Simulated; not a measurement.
# C2H5BBrCl: vertical energies of changing the electron count, by script

What does it cost to change the electron count of C2H5BBrCl? Aim: vertical energies of changing the electron count, for C2H5BBrCl, run from a script.

All numbers are computed with an electronic-structure code through its Python package. Level of theory: MP2/def2-SVPD.

**1. Starting point**

Bond lengths: C1–B2 1.523 Å, B2–C3 1.564 Å, C3–Cl4 1.749 Å, C3–Br5 1.945 Å, C1–H6 1.154 Å, C1–H7 1.120 Å, C1–H8 1.106 Å, B2–H9 1.143 Å, C3–H10 1.135 Å. Angles (14 of 15 angles, heavy atoms first): C1–B2–C3 121.0°, B2–C3–Cl4 114.0°, B2–C3–Br5 111.0°, Cl4–C3–Br5 108.5°, C1–B2–H9 120.4°, C3–B2–H9 118.6°, B2–C1–H6 113.0°, B2–C1–H7 112.2°, B2–C1–H8 112.2°, B2–C3–H10 110.8°, Cl4–C3–H10 105.3°, Br5–C3–H10 106.9°, H6–C1–H7 105.3°, H6–C1–H8 104.5°.

No structure file is read: the coordinates are typed or built in the script.

**2. The code**

c2h5bbrcl.py

```python
"""Vertical ionisation energy and electron affinity of C2H5BBrCl."""

import dft

BASIS = "def2-SVPD"
METHOD = "mp2"


def energy(molecule, charge=0, unpaired=0):
    calc = molecule.calculation().basis(gaussian=BASIS).correlation(METHOD)
    if charge:
        calc = calc.charge(charge)
    if unpaired:
        calc = calc.spin("collinear", total=unpaired)
    return calc.run().report["free_energy_ev"]

geometry_ang = [
    ("C", (-1.1639, 0.3193, -0.6125)),
    ("B", (0.0252, -0.6007, -0.3697)),
    ("C", (1.1155, -0.2441, 0.694)),
    ("Cl", (0.4965, -0.0947, 2.3232)),
    ("Br", (2.0308, 1.408, 0.2283)),
    ("H", (-0.8548, 1.3735, -0.9657)),
    ("H", (-1.7681, 0.4846, 0.3163)),
    ("H", (-1.8273, -0.0572, -1.413)),
    ("H", (0.1223, -1.5839, -0.945)),
    ("H", (1.9069, -1.0559, 0.7471)),
]
molecule = dft.Crystal.molecule()
for symbol, xyz in geometry_ang:
    molecule = molecule.atom(symbol, xyz)

# delta-SCF style differences, no relaxation
parent = energy(molecule, 0, 0)
cation = energy(molecule, 1, 1)
print(f"E(N)   = {parent:.5f} eV")
print(f"E(N-1) = {cation:.5f} eV  (1 unpaired)")
print(f"vertical ionisation energy {cation - parent:.3f} eV")
anion = energy(molecule, -1, 1)
print(f"E(N+1) = {anion:.5f} eV  (1 unpaired)")
print(f"vertical electron affinity {parent - anion:.3f} eV" + ("" if anion < parent else " (unbound in this basis)"))
print(f"fundamental gap IP - EA = {cation + anion - 2 * parent:.3f} eV")
```

**3. The calls as engine input**

The engine receives this input (first run):

```yaml
crystal:
  periodic: [false, false, false]
  atoms:
    - { symbol: C, position_ang: [-1.1639, 0.3193, -0.6125] }
    - { symbol: B, position_ang: [0.0252, -0.6007, -0.3697] }
    - { symbol: C, position_ang: [1.1155, -0.2441, 0.694] }
    - { symbol: Cl, position_ang: [0.4965, -0.0947, 2.3232] }
    - { symbol: Br, position_ang: [2.0308, 1.408, 0.2283] }
    - { symbol: H, position_ang: [-0.8548, 1.3735, -0.9657] }
    - { symbol: H, position_ang: [-1.7681, 0.4846, 0.3163] }
    - { symbol: H, position_ang: [-1.8273, -0.0572, -1.413] }
    - { symbol: H, position_ang: [0.1223, -1.5839, -0.945] }
    - { symbol: H, position_ang: [1.9069, -1.0559, 0.7471] }
basis:
  gaussian:
    orbitals: def2-SVPD
correlation:
  method: mp2
```

**4. The run**

Launch:

```bash
$ python c2h5bbrcl.py
```

Standard output:

```text
E(N)   = -85320.49412 eV
E(N-1) = -85309.84215 eV  (1 unpaired)
vertical ionisation energy 10.652 eV
E(N+1) = -85320.63594 eV  (1 unpaired)
vertical electron affinity 0.142 eV
fundamental gap IP - EA = 10.510 eV
```

It took 2.2 min on 1 thread of Arm Neoverse V1, shared host; peak memory 0.72 GiB.

**5. Inputs of later runs**

The engine's inputs for the other runs:

Run 2, against run 1:

```diff
@@ -16,0 +17,4 @@
+magnetization:
+  spin_polarized: true
+  initial_magnetization: 1.0
+total_charge: 1.0
```

Run 3, against run 1:

```diff
@@ -16,0 +17,4 @@
+magnetization:
+  spin_polarized: true
+  initial_magnetization: 1.0
+total_charge: -1.0
```

**6. The engine's runs**

The 3 runs, in the order started:

| run | system | unpaired or total moment | energy (eV) | <S²> | iterations in all | CPU time (s) |
| --- | --- | --- | --- | --- | --- | --- |
| 1 | C2H5BBrCl | not set | -85320.4941 | 0.00 | 14 | 8 |
| 2 | C2H5BBrCl, charge +1 | 1 | -85309.8422 | 0.76 | 140 | 97 |
| 3 | C2H5BBrCl, charge -1 | 1 | -85320.6359 | 0.76 | 44 | 30 |

Totals carry meaning only in balanced differences at one level of theory.

**7. Summary of results**

| quantity | value |
| --- | --- |
| vertical ionisation energy | 10.652 eV |
| vertical electron affinity | 0.142 eV |
| runs compared | 3 |

In words: The ionisation energy is a difference of two total energies at the neutral geometry. The anion lies below the neutral molecule at this geometry. At this unrelaxed geometry removing an electron costs 10.65 eV and adding one releases 0.14 eV. The geometry is a force-field or estimated start, not a minimum of this method, and the basis set is short of its limit. All parts are taken at fixed geometry, without zero-point energy. At an unrelaxed start these energies can be a whole eV from those at the minimum, and a small affinity can change sign.
